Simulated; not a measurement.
# BiW (CsCl type): how the settings move a single-point run

How sensitive is a single-point run of BiW (CsCl type) to its settings? A reference run comes first, then one run with altered input.

Method: reference: DFT, LDA, all-electron LAPW, scalar-relativistic.

### 1 Starting point

It takes space group Pm-3m (No. 221, cubic). The conventional cell has a = 2.486 Å, b = 2.486 Å, c = 2.486 Å, α = 90.00°, β = 90.00°, γ = 90.00°. W (site symmetry m-3m) is surrounded by 8 Bi at 2.15 Å. Bi (site symmetry m-3m) is surrounded by 8 W at 2.15 Å.

Structure file:

```
CELL_PARAMETERS angstrom
2.48647 0.00000 0.00000
0.00000 2.48647 0.00000
0.00000 0.00000 2.48647
ATOMIC_POSITIONS crystal
W 0.00000 0.00000 0.00000
Bi 0.50000 0.50000 0.50000
```

### 2 Baseline

File input.yaml:

```yaml
crystal:
  lattice:
    - [2.4864747782, 0.0, 0.0]
    - [0.0, 2.4864747782, 0.0]
    - [0.0, 0.0, 2.4864747782]
  atoms:
    - { symbol: W, position: [0.0, 0.0, 0.0] }
    - { symbol: Bi, position: [0.5, 0.5, 0.5] }
kpoints:
  mp_grid: { grid: [11, 11, 11] }
  band_path:
    path:
      - [0.0, 0.0, 0.0]
      - [0.0, 0.5, 0.0]
      - [0.5, 0.5, 0.0]
      - [0.0, 0.0, 0.0]
      - [0.5, 0.5, 0.5]
      - [0.0, 0.5, 0.0]
      - [0.5, 0.5, 0.5]
      - [0.5, 0.5, 0.0]
    npoints: 8
scf:
  occupations: { method: fermi_dirac, width: 0.1 }
hamiltonian:
  xc: lda
  pseudopotentials: { kind: all_electron, lapw: { basis_error: 0.001 } }
output:
  forces: true
  stress: true
  eigenvalues: true
  populations: true
  dos: { projected: true, de: 0.2, e_range: [-14, 8] }
```

Started as:

```
$ dft run input.yaml --threads 1 --pin off --max-ram 2048MiB --backend cpu --events-out ev --progress --plain --runs-dir out
```

The main lines of its log:

```text
[...]
Basis set: ecut = 513.4267691810945 eV, 437 PW (Γ), exchange–correlation at level 2
[...]
k-points: 56 of 1331
[...]
SCF iter   1: F=—  HF=-1024303.599334 eV  |F-HF|=—  |Δ(HF+E_count)|=         —  Δρ=1.35e-1  dr2=3.33e0  ethr=3.36e-3  ⟨swp⟩=2.0  Hψ=20373  notcnv=0
preconditioner: auto → Kerker (q_TF=auto, 3.721 Å⁻¹)  [metal: Δε(μ)=0.053 eV  Ē_g=39.815 eV  σ=0.100 eV  W_gap=0.13  n_scr=18 (ndim 8)  ℏωp=60.6 eV  f_vac=0.000  D(μ)=0.65/eV (n_scr^D=6)]
SCF iter   2: F=—  HF=-1024302.049630 eV  |F-HF|=—  |Δ(HF+E_count)|=    1.55e0  Δρ=7.74e-2  dr2=1.19e0  ethr=3.36e-3  ⟨swp⟩=2.2  Hψ=9804  notcnv=0
[...]
SCF iter   8: F=—  HF=-1024301.574856 eV  |F-HF|=—  |Δ(HF+E_count)|=   2.15e-5  Δρ=1.38e-4  dr2=1.41e-6  ethr=1.64e-7  ⟨swp⟩=2.0  Hψ=9561  notcnv=0
SCF iter   9: F=-1024301.574855 eV  HF=-1024301.574855 eV  |F-HF|=7.11e-8  |Δ(HF+E_count)|=   1.56e-7  Δρ=3.36e-5  dr2=8.63e-8  ethr=1.42e-9  ⟨swp⟩=2.0  Hψ=9561  notcnv=0
[...]
SCF converged after 9 iterations
Free energy (F): -1024301.574855 eV
[...]
E sigma→0 (E₀):  -1024301.564902 eV
[...]
Fermi energy:    67.485553 eV
[...]
  P = ⅓ Tr σ = 1243.5181 GPa (12435.181 kbar)
[...]
```

It took 63 s on 1 thread of Arm Neoverse V1, shared host; peak memory 0.53 GiB.

### 3 Changing settings: lower_state_search off

Edit input.yaml of step 2 so:

```diff
@@ -23,2 +23,3 @@
   occupations: { method: fermi_dirac, width: 0.1 }
+  lower_state_search: "off"
 hamiltonian:
@@ -31,2 +32 @@
   populations: true
-  dos: { projected: true, de: 0.2, e_range: [-14, 8] }
```

Started as:

```
$ dft run input.yaml --threads 1 --pin off --max-ram 2048MiB --backend cpu --events-out ev --progress --plain --runs-dir out
```

What it wrote:

```text
W: projections on atomic orbitals take those of the free atom 1s2 2s2 2p6 3s2 3p6 3d10 4s2 4p6 4d10 4f14 5s2 5p6 5d4 6s2, of charge +0.00 (hamiltonian.pseudopotentials.projection_atoms)
Bi: projections on atomic orbitals take those of the free atom 1s2 2s2 2p6 3s2 3p6 3d10 4s2 4p6 4d10 4f14 5s2 5p6 5d10 6s2 6p3, of charge +0.00 (hamiltonian.pseudopotentials.projection_atoms)
LAPW: plane waves up to 11.609 Å⁻¹, error target 1.0e-3 eV per atom; small_component_spin mean_spin; W in spheres of 1.096 Å, 46 of its electrons in bands, Dirac shells []; Bi in spheres of 1.057 Å, 53 of its electrons in bands, Dirac shells []
Engine: dft
Pseudopotentials: kind: all_electron
Pseudopotential: W, LAPW, valence charge 46, Koelling and Harmon's equation, gaussian nucleus
Pseudopotential: Bi, LAPW, valence charge 53, Koelling and Harmon's equation, gaussian nucleus
Functional definition: SPW92
  exchange = slater_x
  correlation = pw_c
Crystal: 2 atoms, lattice volume = 15.373 Å³
Basis set: ecut = 513.4267691810945 eV, 437 PW (Γ), exchange–correlation at level 2
Bands: 60, of which v1, the nominal top of the filled ones, is band 50 counted from 1 (49 counted from 0)
Symmetry: 48 space group operations
Space group: Pm-3m (ITA 221), of the structure as read, at distance tolerance 2.5e-5 Å
k-points: 56 of 1331
Non-local potential: W, projectors of the file, none
Non-local potential: Bi, projectors of the file, none
Initial density: superposition of atomic densities (chi_scale 0.1, normalization cell, long waves kept (reshape's long-wave potential 0.00 eV rms))
Initial wavefunctions: plane waves of lowest kinetic energy (no species holds an atomic orbital)
Functional: x = slater, c = lda
iter 1 solved again at ethr=3.36e-3 eV; its pass at ethr=1.00e-1 eV (dr2=3.33e0 eV) is discarded
SCF iter   1: F=—  HF=-1024303.599334 eV  |F-HF|=—  |Δ(HF+E_count)|=         —  Δρ=1.35e-1  dr2=3.33e0  ethr=3.36e-3  ⟨swp⟩=2.0  Hψ=20373  notcnv=0
preconditioner: auto → Kerker (q_TF=auto, 3.721 Å⁻¹)  [metal: Δε(μ)=0.053 eV  Ē_g=39.815 eV  σ=0.100 eV  W_gap=0.13  n_scr=18 (ndim 8)  ℏωp=60.6 eV  f_vac=0.000  D(μ)=0.65/eV (n_scr^D=6)]
SCF iter   2: F=—  HF=-1024302.049630 eV  |F-HF|=—  |Δ(HF+E_count)|=    1.55e0  Δρ=7.74e-2  dr2=1.19e0  ethr=3.36e-3  ⟨swp⟩=2.2  Hψ=9804  notcnv=0
SCF iter   3: F=—  HF=-1024301.689859 eV  |F-HF|=—  |Δ(HF+E_count)|=   3.60e-1  Δρ=4.08e-2  dr2=3.51e-1  ethr=1.20e-3  ⟨swp⟩=2.0  Hψ=9380  notcnv=0
SCF iter   4: F=—  HF=-1024301.625815 eV  |F-HF|=—  |Δ(HF+E_count)|=   6.40e-2  Δρ=2.24e-2  dr2=1.08e-1  ethr=3.54e-4  ⟨swp⟩=2.0  Hψ=9643  notcnv=0
iter 5 solved again at ethr=2.26e-6 eV; its pass at ethr=1.10e-4 eV (dr2=2.24e-3 eV) is discarded
SCF iter   5: F=—  HF=-1024301.581745 eV  |F-HF|=—  |Δ(HF+E_count)|=   4.41e-2  Δρ=5.86e-3  dr2=2.23e-3  ethr=2.26e-6  ⟨swp⟩=2.0  Hψ=16836  notcnv=0
SCF iter   6: F=—  HF=-1024301.575006 eV  |F-HF|=—  |Δ(HF+E_count)|=   6.74e-3  Δρ=3.60e-3  dr2=9.42e-4  ethr=2.26e-6  ⟨swp⟩=2.0  Hψ=9561  notcnv=0
SCF iter   7: F=—  HF=-1024301.574877 eV  |F-HF|=—  |Δ(HF+E_count)|=   1.29e-4  Δρ=1.36e-3  dr2=1.63e-4  ethr=9.52e-7  ⟨swp⟩=2.0  Hψ=9561  notcnv=0
SCF iter   8: F=—  HF=-1024301.574856 eV  |F-HF|=—  |Δ(HF+E_count)|=   2.15e-5  Δρ=1.38e-4  dr2=1.41e-6  ethr=1.64e-7  ⟨swp⟩=2.0  Hψ=9561  notcnv=0
SCF iter   9: F=-1024301.574855 eV  HF=-1024301.574855 eV  |F-HF|=7.11e-8  |Δ(HF+E_count)|=   1.56e-7  Δρ=3.36e-5  dr2=8.63e-8  ethr=1.42e-9  ⟨swp⟩=2.0  Hψ=9561  notcnv=0
SCF 1 converged in 9 iterations: F = -1024301.574855 eV  dr2 = 8.63e-8
NSCF: frozen V_eff on 57 k-points
SCF converged after 9 iterations
Free energy (F): -1024301.574855 eV
Harris-Foulkes:  -1024301.574855 eV  (|F-HF|=7.11e-8)
Internal energy: -1024301.554949 eV  (E = F + TS)
E sigma→0 (E₀):  -1024301.564902 eV
Entropy (-TS):   -0.019907 eV (-9.953 meV/atom)
Fermi energy:    67.485553 eV
--- Per-component energies (eV) ---
  E_band       = -11795.062965
  E_kinetic    = 1169265.866969
  E_xc         = -19126.458880
  E_electrostatic = -2174440.963038  (all electrons and nuclei)
  E_smearing   = -0.019907  (= −TS)
  E_closure    = -0.000000  (closes the sum)
  E_atoms      = -1024325.736507  (free atoms, spherical and without spin; not in F)
  Σ components = -1024301.574855   (vs F -1024301.574855, Δ=0.00e0)
  Basis errors (estimates in eV, not in F): energy 2.6e-4 per atom: plane waves 2.3e-4 (1.2e-4 summed), levels above the bands 5.1e-109, relativity 4.6e-8, radial functions 3.3e-5, core shells 2.0e-7; eigenvalues (radial functions only) 2.2e-5; not estimated: angular momenta, meshes, grids; target (lapw.basis_error) 1.0e-3; muffin-tin radii W 1.096 Å, Bi 1.057 Å
--- Forces (eV/Å), atoms counted from 1 ---
  atom   1  W     -0.00000000     0.00000000     0.00000000
  atom   2  Bi     0.00000000    -0.00000000     0.00000000
  max |Σ_I F_I| component: 2.24e-30 eV/Å
--- Stress (GPa, compression-positive) ---
     1243.518066       0.000000       0.000000
        0.000000    1243.518066       0.000000
        0.000000       0.000000    1243.518066
  P = ⅓ Tr σ = 1243.5181 GPa (12435.181 kbar)
--- Band table (eV; the first three rows and the last of 56) ---
  k-point 0: bands = ["-611.2719", "-611.2719", "-611.2719", "-494.4383", "-360.4812", "-360.4812", "-360.4812", "-360.4792", "-360.4792", "-348.9313", "-348.9313", "-348.9313", "-164.5381", "-164.5381", "-164.5296", "-164.5296", "-164.5296", "-89.8242", "-84.2387", "-84.2361", "-84.2361", "-84.2361", "-84.2351", "-84.2351", "-84.2351", "-28.2747", "-28.2747", "-28.2747", "-7.8329", "27.7322", "27.7322", "27.7322", "36.1189", "36.1189", "39.5033", "39.5033", "39.5033", "39.5404", "39.5404", "39.5404", "39.5810", "39.6505", "39.6505", "39.6505", "42.4725", "59.0187", "59.0187", "69.7396", "69.7396", "69.7396", "71.8516", "71.8516", "71.8516", "76.4514", "76.4514", "76.4514", "87.6345", "87.6345", "87.9396", "88.7306"]
  k-point 1: bands = ["-611.2719", "-611.2719", "-611.2719", "-494.4383", "-360.4812", "-360.4812", "-360.4812", "-360.4792", "-360.4792", "-348.9313", "-348.9313", "-348.9313", "-164.5381", "-164.5381", "-164.5296", "-164.5296", "-164.5296", "-89.8236", "-84.2387", "-84.2361", "-84.2361", "-84.2361", "-84.2351", "-84.2350", "-84.2350", "-28.2912", "-28.2733", "-28.2733", "-7.8033", "27.3327", "27.6978", "27.6978", "36.1428", "36.4106", "39.2185", "39.3451", "39.3451", "39.5700", "39.5902", "39.5902", "39.6396", "39.8297", "39.8297", "39.8968", "42.9894", "58.7198", "59.2427", "67.3636", "67.3636", "69.4440", "70.9191", "74.1493", "74.1493", "76.6493", "77.3830", "77.3830", "86.3719", "88.0551", "89.1203", "89.3573"]
  k-point 2: bands = ["-611.2719", "-611.2719", "-611.2719", "-494.4383", "-360.4812", "-360.4812", "-360.4812", "-360.4792", "-360.4792", "-348.9313", "-348.9313", "-348.9313", "-164.5381", "-164.5381", "-164.5296", "-164.5296", "-164.5296", "-89.8220", "-84.2387", "-84.2361", "-84.2361", "-84.2361", "-84.2352", "-84.2350", "-84.2350", "-28.3354", "-28.2695", "-28.2695", "-7.7236", "26.3791", "27.6057", "27.6057", "36.2061", "37.1752", "38.9480", "39.2208", "39.2208", "39.6100", "39.6100", "39.6137", "39.6540", "40.1314", "40.1314", "40.2520", "44.3546", "57.9574", "59.6173", "64.5385", "64.5385", "68.7062", "69.1182", "76.5188", "76.5188", "77.1189", "80.3694", "80.3694", "83.7326", "89.2482", "91.0840", "91.5951"]
  k-point 55: bands = ["-611.2719", "-611.2719", "-611.2719", "-494.4383", "-360.4812", "-360.4812", "-360.4812", "-360.4792", "-360.4792", "-348.9313", "-348.9313", "-348.9313", "-164.5379", "-164.5379", "-164.5297", "-164.5297", "-164.5297", "-89.8016", "-84.2388", "-84.2359", "-84.2359", "-84.2359", "-84.2354", "-84.2354", "-84.2354", "-28.4199", "-28.4195", "-28.4195", "-7.0389", "24.5860", "24.5860", "24.6594", "39.4289", "39.5194", "39.5194", "39.5326", "39.6482", "39.6482", "39.6518", "40.4726", "40.7601", "40.7601", "41.1299", "41.1299", "51.6901", "52.3291", "52.3291", "61.2520", "72.5276", "72.5276", "75.8499", "78.4342", "78.4342", "79.7765", "80.4700", "80.4700", "81.5767", "89.3277", "90.3828", "90.3828"]
--- Löwdin populations: 2 sites ---
  site symbol       q [e]
     0      W     75.3262
     1     Bi     81.4170
  spilling = 0.001636 (of n_electrons = 157.000000)
```

Wall time 63 s (1 thread of Arm Neoverse V1, shared host); peak memory 0.53 GiB.

The changed input (search for lower states) leaves the energy the same to the digits printed.

### 4 Comparison

| run | ending | energy change | pressure (GPa) | gap (eV) | force (eV/Å) | cycles | time |
| --- | --- | --- | --- | --- | --- | --- | --- |
| reference | converged | 0 | 1243.5 | 0.00 | 0.00 | 9 | 63 s |
| 1: lower_state_search off | converged | 0.0 meV/atom | 1243.5 | 0.00 | 0.00 | 9 | 63 s |

Times don't compare one to one where runs were asked for different outputs or read a saved state (see the inputs); cycles may leave out searches for a lower state.

Residual by cycle in the longest SCF loop of each run; runs are numbered as in the table. The quantity is the density residual dr2, in eV.

```
cycle  reference    run 1
    1       3.33     3.33
    2       1.19     1.19
    3      0.351    0.351
    4      0.108    0.108
    5    0.00223  0.00223
    6     9.4e-4   9.4e-4
    7     1.6e-4   1.6e-4
    8     1.4e-6   1.4e-6
    9     8.6e-8   8.6e-8
```

What this shows: The changed input (search for lower states) leaves the energy the same to the digits printed. The structure is not at rest: the sound run finds 1244 GPa, so these are no properties of the relaxed crystal. 
